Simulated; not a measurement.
# AsSe3: a trial structure relaxed

Aim: relax a trial structure of AsSe3 and see where it ends.

Method: DFT PBE, scalar-relativistic, plane waves, PAW.

## Step 1: The starting structure

It takes space group Pm-3m (No. 221, cubic). Conventional cell: a = 4.759 Å, b = 4.759 Å, c = 4.759 Å, α = 90.00°, β = 90.00°, γ = 90.00°. As (site symmetry m-3m) is surrounded by 12 Se at 3.37 Å. Around Se (site symmetry 4/mmm) lie 4 As at 3.37 Å and 8 Se at 3.37 Å.

Structure file:

```
CELL_PARAMETERS angstrom
4.75936 0.00000 0.00000
0.00000 4.75936 0.00000
0.00000 0.00000 4.75936
ATOMIC_POSITIONS crystal
As 0.00000 0.00000 0.00000
Se 0.00000 0.50000 0.50000
Se 0.50000 0.00000 0.50000
Se 0.50000 0.50000 0.00000
```

The cell is invented: species swapped into a database cell of MnBe3 (Pm-3m, No. 221), with Se on the Be sites and As on the Mn sites. Lengths come from tabulated atomic sizes and are only a guess.

## Step 2: A first look at the guess

input.yaml reads:

```yaml
crystal:
  lattice:
    - [4.75936331, 0.0, 0.0]
    - [0.0, 4.75936331, 0.0]
    - [0.0, 0.0, 4.75936331]
  atoms:
    - { symbol: As, position: [0.0, 0.0, 0.0] }
    - { symbol: Se, position: [0.0, 0.5, 0.5] }
    - { symbol: Se, position: [0.5, 0.0, 0.5] }
    - { symbol: Se, position: [0.5, 0.5, 0.0] }
basis:
  ecutwfc: 420
kpoints:
  mp_grid: { grid: [4, 4, 4] }
hamiltonian:
  xc: pbe
scf:
  occupations: { method: gaussian, width: 0.1 }
  lower_state_search: "off"
output:
  forces: true
  stress: true
  eigenvalues: true
```

On the command line:

```
$ dft run input.yaml --threads 1 --pin off --max-ram 2560MiB --backend cpu --events-out ev --progress --plain --runs-dir out
```

The program printed, cut to the lines that bear on the results:

```text
Warning: RAYON_NUM_THREADS=1 ignored (pool sized by the plan → 1); use --threads N
[...]
Pseudopotentials: kind: paw
Pseudopotential: As, paw, valence charge 15, recommended cutoff 420 eV (normal), As.paw
Pseudopotential: Se, paw, valence charge 16, recommended cutoff 420 eV (normal), Se.paw
Functional definition: PBE
[...]
Crystal: 4 atoms, lattice volume = 107.807 Å³
Basis set: ecut = 420 eV, 2103 PW (Γ), exchange–correlation on 64×64×64 points (8 copies of the dense FFT grid, shifted against one another)
Bands: 38, of which v1, the nominal top of the filled ones, is band 32 counted from 1 (31 counted from 0)
Symmetry: 48 space group operations
Space group: Pm-3m (ITA 221), of the structure as read, at distance tolerance 4.8e-5 Å
k-points: 10 of 64
[...]
SCF iter   1: F=—  HF=-21259.493631 eV  |F-HF|=—  |Δ(HF+E_count)|=         —  Δρ=3.26e-3  dr2=3.81e-2  ethr=1.77e-3  ⟨swp⟩=5.9  Hψ=1328  notcnv=0
[...]
SCF iter   7: F=-21259.487316 eV  HF=-21259.487316 eV  |F-HF|=1.32e-8  |Δ(HF+E_count)|=   1.03e-8  Δρ=5.12e-6  dr2=3.50e-8  ethr=1.59e-10  ⟨swp⟩=7.5  Hψ=1563  notcnv=0
[...]
SCF converged after 7 iterations
Free energy (F): -21259.487316 eV
[...]
E sigma→0 (E₀):  -21259.471051 eV
Entropy (-TS):   -0.032531 eV (-8.133 meV/atom)
Fermi energy:    6.914406 eV
[...]
--- Forces (eV/Å), atoms counted from 1 ---
  atom   1  As    -0.00000000     0.00000000    -0.00000000
  atom   2  Se     0.00000000    -0.00000000    -0.00000000
  atom   3  Se     0.00000000    -0.00000000    -0.00000000
  atom   4  Se     0.00000000     0.00000000     0.00000000
[...]
--- Stress (GPa, compression-positive) ---
      -10.204303       0.000000       0.000000
        0.000000     -10.204303      -0.000000
        0.000000       0.000000     -10.204303
  P = ⅓ Tr σ = -10.2043 GPa (-102.043 kbar)
--- Band table (eV; the first three rows and the last of 10) ---
[...]
```

Wall time 2 s (1 thread of Arm Neoverse V2, shared host); peak memory 0.35 GiB.

The probe gives pressure -10.2 GPa, largest force 0.00 eV/Å, gap on this mesh none (metal). A cheap, loose relaxation comes first.

## Step 3: Coarse relaxation

input.yaml, as its differences from that of step 2:

```diff
@@ -23 +23,6 @@
   eigenvalues: true
+relax:
+  adjacent_minimum: "off"
+  f_tol: 0.04
+  max_steps: 70
+  cell: { stress_tol: 0.4 }
```

On the command line:

```
$ dft run input.yaml --threads 1 --pin off --max-ram 2560MiB --backend cpu --events-out ev --progress --plain --runs-dir out
```

The program printed:

```text
Warning: RAYON_NUM_THREADS=1 ignored (pool sized by the plan → 1); use --threads N
Engine: dft, aarch64-unknown-linux-gnu
[... 4 set-up lines as earlier in the session ...]
  parameter kappa = 0.804
  parameter beta = 0.06672455060314922
  exchange = pbe_x(kappa = kappa, mu = beta*pi^2/3)
  correlation = pbe_c(beta = beta)
Crystal: 4 atoms, lattice volume = 107.807 Å³
Basis set: ecut = 420 eV, 2103 PW (Γ), exchange–correlation on 64×64×64 points (8 copies of the dense FFT grid, shifted against one another)
Bands: 38, of which v1, the nominal top of the filled ones, is band 32 counted from 1 (31 counted from 0)
[... 2 set-up lines as earlier in the session ...]
k-points: 10 of 64
Non-local potential: As, projectors of the file, l = 0: 2, l = 1: 2, l = 2: 3, l = 3: 1
Non-local potential: Se, projectors of the file, l = 0: 2, l = 1: 2, l = 2: 3, l = 3: 1
PAW form: soft (Blöchl's): semilocal exchange-correlation on the pseudo side does not see the compensation charge
PAW one-centre angular grid: As, 590 points (default); XC on 64 Gauss nodes
PAW one-centre angular grid: Se, 590 points (default); XC on 64 Gauss nodes
Initial density: superposition of atomic densities (neutral atoms: chi_scale 0, normalization atom), corrected by the library's trained network
Initial wavefunctions: pseudopotential atomic-orbital guess
Functional: x = pbe(κ = 0.804, μ = 0.2195149727645171), c = pbe(β = 0.06672455060314922)
SCF iter   1: F=—  HF=-21259.493631 eV  |F-HF|=—  |Δ(HF+E_count)|=         —  Δρ=3.26e-3  dr2=3.81e-2  ethr=1.77e-3  ⟨swp⟩=5.9  Hψ=1328  notcnv=0
preconditioner: auto → Kerker (q_TF=auto, 2.495 Å⁻¹)  [metal: Δε(μ)=0.095 eV  Ē_g=8.515 eV  σ=0.100 eV  W_gap=0.49  n_scr=26 (ndim 8)  ℏωp=17.2 eV  f_vac=0.000  D(μ)=5.91/eV (n_scr^D=56)]
SCF iter   2: F=—  HF=-21259.489506 eV  |F-HF|=—  |Δ(HF+E_count)|=   4.13e-3  Δρ=1.93e-3  dr2=1.47e-2  ethr=6.05e-5  ⟨swp⟩=1.0  Hψ=460  notcnv=0
preconditioner: auto → Resta (q_TF=auto, 2.495 Å⁻¹)  ε∞=5.1  [insulator: Δε(μ)=0.098 eV  Ē_g=8.510 eV  σ=0.100 eV  W_gap=0.50  n_scr=26 (ndim 8)  ℏωp=17.2 eV  f_vac=0.000  D(μ)=6.09/eV (n_scr^D=56)  ε∞_Penn≈5.1]
SCF iter   3: F=—  HF=-21259.487531 eV  |F-HF|=—  |Δ(HF+E_count)|=   1.98e-3  Δρ=2.91e-4  dr2=2.39e-4  ethr=2.33e-5  ⟨swp⟩=1.5  Hψ=375  notcnv=0
SCF iter   4: F=—  HF=-21259.487435 eV  |F-HF|=—  |Δ(HF+E_count)|=   9.60e-5  Δρ=1.36e-4  dr2=1.39e-5  ethr=3.79e-7  ⟨swp⟩=2.0  Hψ=682  notcnv=0
SCF iter   5: F=—  HF=-21259.487315 eV  |F-HF|=—  |Δ(HF+E_count)|=   1.20e-4  Δρ=4.62e-5  dr2=2.79e-6  ethr=2.21e-8  ⟨swp⟩=2.0  Hψ=446  notcnv=0
SCF iter   6: F=—  HF=-21259.487316 eV  |F-HF|=—  |Δ(HF+E_count)|=   1.11e-6  Δρ=1.21e-5  dr2=2.63e-7  ethr=4.43e-9  ⟨swp⟩=2.0  Hψ=533  notcnv=0
SCF iter   7: F=-21259.487316 eV  HF=-21259.487316 eV  |F-HF|=1.32e-8  |Δ(HF+E_count)|=   1.01e-8  Δρ=5.12e-6  dr2=3.50e-8  ethr=1.59e-10  ⟨swp⟩=7.4  Hψ=1572  notcnv=0
SCF 1 converged in 7 iterations: F = -21259.487316 eV  dr2 = 3.50e-8
relax step   1: F+E_penalty+E_count = -21259.48731626 eV  Δ(F+E_penalty+E_count) = +0.000e0 eV  max|allowed force component| = 1.091e-29 eV/Å  Δτ_max = 0.0000 Å  P = -10.204 GPa  Ω = 107.807 Å³  (7 SCF iters, dr2 threshold 1.00e-7 eV, accepted)
Crystal: 4 atoms, lattice volume = 92.796 Å³
Basis set: ecut = 420 eV, 1839 PW (Γ), exchange–correlation on 64×64×64 points (8 copies of the dense FFT grid, shifted against one another)
Initial density: handed on by an earlier stage of this run
Initial wavefunctions: those handed on with the density
iter 1 solved again at ethr=1.73e-4 eV; its pass at ethr=3.10e-3 eV (dr2=1.09e-1 eV) is discarded
SCF iter   1: F=—  HF=-21260.330027 eV  |F-HF|=—  |Δ(HF+E_count)|=         —  Δρ=6.18e-3  dr2=1.09e-1  ethr=1.73e-4  ⟨swp⟩=1.0  Hψ=1689  notcnv=0
preconditioner: auto → Kerker (q_TF=auto, 2.558 Å⁻¹)  [metal: Δε(μ)=0.085 eV  Ē_g=9.094 eV  σ=0.100 eV  W_gap=0.38  n_scr=26 (ndim 8)  ℏωp=18.5 eV  f_vac=0.000  D(μ)=7.78/eV (n_scr^D=80)]
SCF iter   2: F=—  HF=-21260.319925 eV  |F-HF|=—  |Δ(HF+E_count)|=   1.01e-2  Δρ=3.74e-3  dr2=4.14e-2  ethr=1.72e-4  ⟨swp⟩=1.0  Hψ=380  notcnv=0
SCF iter   3: F=—  HF=-21260.313439 eV  |F-HF|=—  |Δ(HF+E_count)|=   6.49e-3  Δρ=9.03e-4  dr2=2.50e-3  ethr=6.57e-5  ⟨swp⟩=1.3  Hψ=388  notcnv=0
SCF iter   4: F=—  HF=-21260.312925 eV  |F-HF|=—  |Δ(HF+E_count)|=   5.14e-4  Δρ=3.85e-4  dr2=2.93e-4  ethr=3.97e-6  ⟨swp⟩=2.0  Hψ=544  notcnv=0
SCF iter   5: F=—  HF=-21260.312883 eV  |F-HF|=—  |Δ(HF+E_count)|=   4.25e-5  Δρ=1.38e-4  dr2=4.34e-5  ethr=4.64e-7  ⟨swp⟩=2.0  Hψ=467  notcnv=0
SCF iter   6: F=—  HF=-21260.312875 eV  |F-HF|=—  |Δ(HF+E_count)|=   7.74e-6  Δρ=4.16e-5  dr2=2.55e-6  ethr=6.88e-8  ⟨swp⟩=1.4  Hψ=382  notcnv=0
SCF iter   7: F=-21260.312875 eV  HF=-21260.312875 eV  |F-HF|=2.52e-7  |Δ(HF+E_count)|=   2.39e-8  Δρ=1.19e-5  dr2=2.26e-7  ethr=6.35e-10  ⟨swp⟩=6.0  Hψ=1594  notcnv=0
SCF 2 converged in 7 iterations: F = -21260.312875 eV  dr2 = 2.26e-7
relax step   2: F+E_penalty+E_count = -21260.31287480 eV  Δ(F+E_penalty+E_count) = -8.256e-1 eV  max|allowed force component| = 3.155e-30 eV/Å  Δτ_max = 0.0000 Å  P = -6.733 GPa  Ω = 92.796 Å³  energy of the carried Pulay correction = +1.111e-3 eV  (7 SCF iters, dr2 threshold 4.00e-7 eV, accepted)
Crystal: 4 atoms, lattice volume = 79.248 Å³
Basis set: ecut = 420 eV, 1551 PW (Γ), exchange–correlation on 64×64×64 points (8 copies of the dense FFT grid, shifted against one another)
iter 1 solved again at ethr=2.98e-4 eV; its pass at ethr=3.10e-3 eV (dr2=1.88e-1 eV) is discarded
SCF iter   1: F=—  HF=-21260.609978 eV  |F-HF|=—  |Δ(HF+E_count)|=         —  Δρ=9.08e-3  dr2=1.87e-1  ethr=2.98e-4  ⟨swp⟩=1.1  Hψ=1685  notcnv=0
preconditioner: auto → Kerker (q_TF=auto, 2.626 Å⁻¹)  [metal: Δε(μ)=0.025 eV  Ē_g=9.850 eV  σ=0.100 eV  W_gap=0.14  n_scr=26 (ndim 8)  ℏωp=20.0 eV  f_vac=0.000  D(μ)=6.32/eV (n_scr^D=80)]
SCF iter   2: F=—  HF=-21260.590637 eV  |F-HF|=—  |Δ(HF+E_count)|=   1.93e-2  Δρ=5.62e-3  dr2=7.24e-2  ethr=2.97e-4  ⟨swp⟩=1.1  Hψ=381  notcnv=0
SCF iter   3: F=—  HF=-21260.578268 eV  |F-HF|=—  |Δ(HF+E_count)|=   1.24e-2  Δρ=1.29e-3  dr2=3.70e-3  ethr=1.15e-4  ⟨swp⟩=2.0  Hψ=409  notcnv=0
SCF iter   4: F=—  HF=-21260.577213 eV  |F-HF|=—  |Δ(HF+E_count)|=   1.06e-3  Δρ=5.13e-4  dr2=2.69e-4  ethr=5.87e-6  ⟨swp⟩=2.0  Hψ=554  notcnv=0
SCF iter   5: F=—  HF=-21260.577255 eV  |F-HF|=—  |Δ(HF+E_count)|=   4.22e-5  Δρ=9.36e-5  dr2=1.21e-5  ethr=4.27e-7  ⟨swp⟩=2.0  Hψ=461  notcnv=0
SCF iter   6: F=—  HF=-21260.577253 eV  |F-HF|=—  |Δ(HF+E_count)|=   1.82e-6  Δρ=3.70e-5  dr2=1.69e-6  ethr=1.92e-8  ⟨swp⟩=2.0  Hψ=529  notcnv=0
SCF iter   7: F=-21260.577253 eV  HF=-21260.577253 eV  |F-HF|=1.05e-7  |Δ(HF+E_count)|=   1.70e-7  Δρ=8.33e-6  dr2=8.55e-8  ethr=6.35e-10  ⟨swp⟩=5.8  Hψ=1382  notcnv=0
SCF 3 converged in 7 iterations: F = -21260.577253 eV  dr2 = 8.55e-8
relax step   3: F+E_penalty+E_count = -21260.57725279 eV  Δ(F+E_penalty+E_count) = -2.644e-1 eV  max|allowed force component| = 3.057e-30 eV/Å  Δτ_max = 0.0000 Å  P = +1.777 GPa  Ω = 79.248 Å³  energy of the carried Pulay correction = +2.267e-3 eV  (7 SCF iters, dr2 threshold 4.00e-7 eV, accepted)
Crystal: 4 atoms, lattice volume = 81.648 Å³
Basis set: ecut = 420 eV, 1575 PW (Γ), exchange–correlation on 64×64×64 points (8 copies of the dense FFT grid, shifted against one another)
iter 1 solved again at ethr=1.17e-5 eV; its pass at ethr=3.10e-3 eV (dr2=7.37e-3 eV) is discarded
SCF iter   1: F=—  HF=-21260.588904 eV  |F-HF|=—  |Δ(HF+E_count)|=         —  Δρ=1.81e-3  dr2=7.33e-3  ethr=1.17e-5  ⟨swp⟩=1.2  Hψ=1644  notcnv=0
preconditioner: auto → Kerker (q_TF=auto, 2.613 Å⁻¹)  [metal: Δε(μ)=0.121 eV  Ē_g=9.722 eV  σ=0.100 eV  W_gap=0.49  n_scr=26 (ndim 8)  ℏωp=19.7 eV  f_vac=0.000  D(μ)=5.36/eV (n_scr^D=56)]
SCF iter   2: F=—  HF=-21260.588001 eV  |F-HF|=—  |Δ(HF+E_count)|=   9.04e-4  Δρ=1.15e-3  dr2=3.16e-3  ethr=1.16e-5  ⟨swp⟩=1.0  Hψ=380  notcnv=0
SCF iter   3: F=—  HF=-21260.587374 eV  |F-HF|=—  |Δ(HF+E_count)|=   6.27e-4  Δρ=2.36e-4  dr2=1.08e-4  ethr=5.01e-6  ⟨swp⟩=1.6  Hψ=386  notcnv=0
SCF iter   4: F=—  HF=-21260.587363 eV  |F-HF|=—  |Δ(HF+E_count)|=   1.04e-5  Δρ=1.16e-4  dr2=6.59e-6  ethr=1.71e-7  ⟨swp⟩=2.0  Hψ=538  notcnv=0
SCF iter   5: F=—  HF=-21260.587363 eV  |F-HF|=—  |Δ(HF+E_count)|=   1.95e-7  Δρ=2.12e-5  dr2=9.13e-7  ethr=1.05e-8  ⟨swp⟩=2.0  Hψ=545  notcnv=0
SCF iter   6: F=-21260.587363 eV  HF=-21260.587363 eV  |F-HF|=3.79e-8  |Δ(HF+E_count)|=   1.24e-7  Δρ=7.37e-6  dr2=7.26e-8  ethr=6.35e-10  ⟨swp⟩=5.4  Hψ=1379  notcnv=0
SCF 4 converged in 6 iterations: F = -21260.587363 eV  dr2 = 7.26e-8
relax step   4: F+E_penalty+E_count = -21260.58736324 eV  Δ(F+E_penalty+E_count) = -1.011e-2 eV  max|allowed force component| = 3.681e-30 eV/Å  Δτ_max = 0.0000 Å  P = -0.341 GPa  Ω = 81.648 Å³  energy of the carried Pulay correction = +2.050e-3 eV  (6 SCF iters, dr2 threshold 4.00e-7 eV, accepted)
Basis set: ecut = 420 eV, 1575 PW (Γ), exchange–correlation on 60×60×60 points (8 copies of the dense FFT grid, shifted against one another)
Initial wavefunctions: pseudopotential atomic-orbital guess (no wavefunctions were taken with the density)
iter 1 solved again at ethr=2.34e-8 eV; its pass at ethr=3.10e-3 eV (dr2=1.47e-5 eV) is discarded
SCF iter   1: F=—  HF=-21260.585589 eV  |F-HF|=—  |Δ(HF+E_count)|=         —  Δρ=1.11e-4  dr2=1.41e-6  ethr=2.34e-8  ⟨swp⟩=3.2  Hψ=2399  notcnv=0
preconditioner: auto → Kerker (q_TF=auto, 2.613 Å⁻¹)  [metal: Δε(μ)=0.126 eV  Ē_g=9.716 eV  σ=0.100 eV  W_gap=0.48  n_scr=26 (ndim 8)  ℏωp=19.7 eV  f_vac=0.000  D(μ)=5.48/eV (n_scr^D=56)]
SCF iter   2: F=—  HF=-21260.585492 eV  |F-HF|=—  |Δ(HF+E_count)|=   9.68e-5  Δρ=6.87e-5  dr2=1.05e-6  ethr=2.23e-9  ⟨swp⟩=2.0  Hψ=695  notcnv=0
SCF iter   3: F=—  HF=-21260.585494 eV  |F-HF|=—  |Δ(HF+E_count)|=   2.22e-6  Δρ=2.84e-5  dr2=2.49e-7  ethr=1.67e-9  ⟨swp⟩=2.1  Hψ=454  notcnv=0
SCF iter   4: F=—  HF=-21260.585494 eV  |F-HF|=—  |Δ(HF+E_count)|=   2.17e-7  Δρ=3.84e-6  dr2=7.81e-9  ethr=3.95e-10  ⟨swp⟩=2.0  Hψ=545  notcnv=0
iter 5 did not close the SCF: its close was put off for the readings that it lacked (scf_convergence_deferred on its scf_iter line)
SCF iter   5: F=-21260.585494 eV  HF=-21260.585494 eV  |F-HF|=1.28e-9  |Δ(HF+E_count)|=  3.57e-10  Δρ=1.14e-6  dr2=1.23e-9  ethr=1.24e-11  ⟨swp⟩=2.1  Hψ=687  notcnv=0
SCF iter   6: F=-21260.585494 eV  HF=-21260.585494 eV  |F-HF|=7.28e-12  |Δ(HF+E_count)|=  3.49e-10  Δρ=4.05e-7  dr2=1.48e-10  ethr=1.95e-12  ⟨swp⟩=2.3  Hψ=1357  notcnv=0
SCF 5 converged in 6 iterations: F = -21260.585494 eV  dr2 = 1.48e-10
relax step   5: F+E_penalty+E_count = -21260.58549430 eV  Δ(F+E_penalty+E_count) = +1.869e-3 eV  max|allowed force component| = 1.709e-30 eV/Å  Δτ_max = 0.0000 Å  P = -0.345 GPa  Ω = 81.648 Å³  stress off target by 3.45e-1 GPa  SCF on the basis re-selected at this cell (its energy is not comparable with the rows above)  (6 SCF iters)
basis re-selected at this cell: Δ(F+E_penalty+E_count) = +1.869e-3 eV, ΔP = -0.004 GPa vs the last step (what re-selecting the basis moved, of the pressure what is left beyond the Pulay correction that the steps carried, after the strain that the cell walked since its last selection, with what the two solves' SCF thresholds leave and, on support functions, any second-order correction that the steps lacked; it is no measure of the basis error at this ecutwfc). The dense FFT grid was sized anew with the basis: this SCF ran on 30×30×30 points, the steps before it on 32×32×32, so part of this shift can come from that change (see relax.cell in the input reference). This SCF's stress stands 3.45e-1 GPa from its target on what of the cell is left free (relax.cell.stress_tol is 4.00e-1 GPa) and its largest allowed force component is 1.71e-30 eV/Å (relax.f_tol is 4.00e-2 eV/Å): within both
SCF converged after 6 iterations
Free energy (F): -21260.585494 eV
Harris-Foulkes:  -21260.585494 eV  (|F-HF|=7.28e-12)
Internal energy: -21260.558082 eV  (E = F + TS)
E sigma→0 (E₀):  -21260.571788 eV
Entropy (-TS):   -0.027412 eV (-6.853 meV/atom)
Fermi energy:    11.174217 eV
--- Per-component energies (eV) ---
  E_band       = -1255.842473
  E_kinetic    = 450.778309
  E_local      = -7722.751013  (includes V_loc(G=0)·N_el)
  E_nonlocal   = -2453.453459
  E_hartree    = 3977.363022
  E_xc         = -388.959510
  E_vxc        = -369.993365  (∫ρ·V_xc dr)
  E_paw        = -7570.593716  (= ΣΔE_a)
  E_vpaw       = 884.852521  (= ΣTr[D̂ρ^β])
  E_aug_tail   = -0.001786  (compensation charges beyond the density's cutoff)
  E_ewald      = -7552.939930
  E_smearing   = -0.027412  (= −TS)
  E_closure    = 0.000000  (closes the sum)
  Σ components = -21260.585494   (vs F -21260.585494, Δ=0.00e0)
--- Forces (eV/Å), atoms counted from 1 ---
  atom   1  As    -0.00000000     0.00000000     0.00000000
  atom   2  Se     0.00000000    -0.00000000    -0.00000000
  atom   3  Se     0.00000000     0.00000000     0.00000000
  atom   4  Se     0.00000000    -0.00000000     0.00000000
  max |Σ_I F_I| component: 1.84e-30 eV/Å
--- Stress (GPa, compression-positive) ---
       -0.344578       0.000000      -0.000000
        0.000000      -0.344578      -0.000000
       -0.000000      -0.000000      -0.344578
  P = ⅓ Tr σ = -0.3446 GPa (-3.446 kbar)
--- Band table (eV; the first three rows and the last of 10) ---
  k-point 0: bands = ["-37.1722", "-37.1722", "-37.1722", "-37.1697", "-37.1673", "-37.1673", "-37.1648", "-37.1648", "-37.1648", "-37.1626", "-37.1626", "-37.1600", "-37.1578", "-37.1578", "-37.1578", "-25.3600", "-25.3600", "-25.3594", "-25.3594", "-25.3594", "-4.6487", "-0.4979", "-0.4979", "1.6417", "5.4161", "5.4161", "5.4161", "10.2410", "10.2410", "10.2410", "10.9508", "10.9508", "10.9508", "14.7718", "14.7718", "14.7718", "15.9609", "15.9609"]
  k-point 1: bands = ["-37.1720", "-37.1702", "-37.1702", "-37.1687", "-37.1673", "-37.1664", "-37.1649", "-37.1648", "-37.1648", "-37.1635", "-37.1626", "-37.1609", "-37.1599", "-37.1599", "-37.1578", "-25.3600", "-25.3598", "-25.3594", "-25.3594", "-25.3594", "-4.2461", "-1.3806", "-0.4360", "1.3426", "5.8715", "5.8715", "7.1470", "9.1664", "9.1664", "9.4155", "10.0045", "11.0377", "11.0377", "13.1917", "13.8526", "13.8526", "16.9809", "17.4794"]
  k-point 2: bands = ["-37.1719", "-37.1673", "-37.1673", "-37.1661", "-37.1661", "-37.1651", "-37.1649", "-37.1649", "-37.1649", "-37.1649", "-37.1639", "-37.1639", "-37.1626", "-37.1624", "-37.1578", "-25.3600", "-25.3596", "-25.3595", "-25.3595", "-25.3594", "-3.3232", "-2.7577", "-0.3717", "1.2934", "7.0330", "7.0330", "7.3898", "7.3898", "8.7963", "9.1467", "10.1025", "10.5192", "11.7905", "11.7905", "12.6434", "12.6434", "18.8415", "18.9119"]
  k-point 9: bands = ["-37.1691", "-37.1691", "-37.1691", "-37.1683", "-37.1683", "-37.1683", "-37.1677", "-37.1638", "-37.1638", "-37.1627", "-37.1627", "-37.1627", "-37.1593", "-37.1593", "-37.1593", "-25.3596", "-25.3596", "-25.3596", "-25.3594", "-25.3594", "-1.7299", "-1.7299", "-1.7299", "0.5846", "4.4573", "4.5550", "4.5550", "4.5550", "12.8192", "12.8192", "12.8192", "12.8988", "12.8988", "14.1804", "14.1804", "14.1804", "19.5889", "19.5889"]
--- Relaxed structure (4 steps of the walk, 4 accepted, 1 SCFs on fresh bases) ---
  F+E_penalty+E_count = -21260.58549430 eV   max|allowed force component| = 1.709e-30 eV/Å   (the final SCF, on the basis selected at the relaxed cell)
  cell:  # Å, volume = 81.6476 Å³
    - [4.338249874651027, -9.388908478887775e-34, 1.1555579666323412e-33]
    - [-2.993216121901829e-33, 4.338249874651027, 0.0]
    - [1.1555579666323412e-33, 0.0, 4.338249874651027]
  atoms:
    - { symbol: As, position: [-8.430442875364681e-35, 9.695009306681339e-36, -8.430442875342905e-37] }
    - { symbol: Se, position: [5.058265725220164e-35, 0.5, 0.5] }
    - { symbol: Se, position: [0.5, -3.7936992939662185e-36, 0.5] }
    - { symbol: Se, position: [0.5, 0.5, -4.215221437689845e-36] }
```

Run time: 11 s. Hardware: 1 thread of Arm Neoverse V2, shared host; peak memory 0.37 GiB.

Step by step:

```csv
step,E - E(step 1) (eV/cell),largest force component (eV/Å),pressure (GPa),volume (Å³)
1,0.0000,0.0000,-10.20,107.81
2,-0.8256,0.0000,-6.73,92.80
3,-1.0899,0.0000,1.78,79.25
4,-1.1000,0.0000,-0.34,81.65
5,-1.0982,0.0000,-0.34,81.65
```

Step 1 is the start. Step 5 repeats the geometry before it on a plane-wave basis chosen anew for that cell, so its energy need not be comparable with the rows above.

|  | before | after | change |
| --- | --- | --- | --- |
| a (Å) | 4.759 | 4.338 | -8.8 % |
| b (Å) | 4.759 | 4.338 | -8.8 % |
| c (Å) | 4.759 | 4.338 | -8.8 % |
| volume (Å³/atom) | 26.95 | 20.41 | -24.3 % |
| shortest distance (Å) | 3.365 | 3.068 | -8.8 % |
| space group (0.01 Å) | Pm-3m | Pm-3m | same |

Forces and stress were held to the start's 48 operations: a distortion of lower symmetry was not tested.

(Part 1 of 2 ends here.)
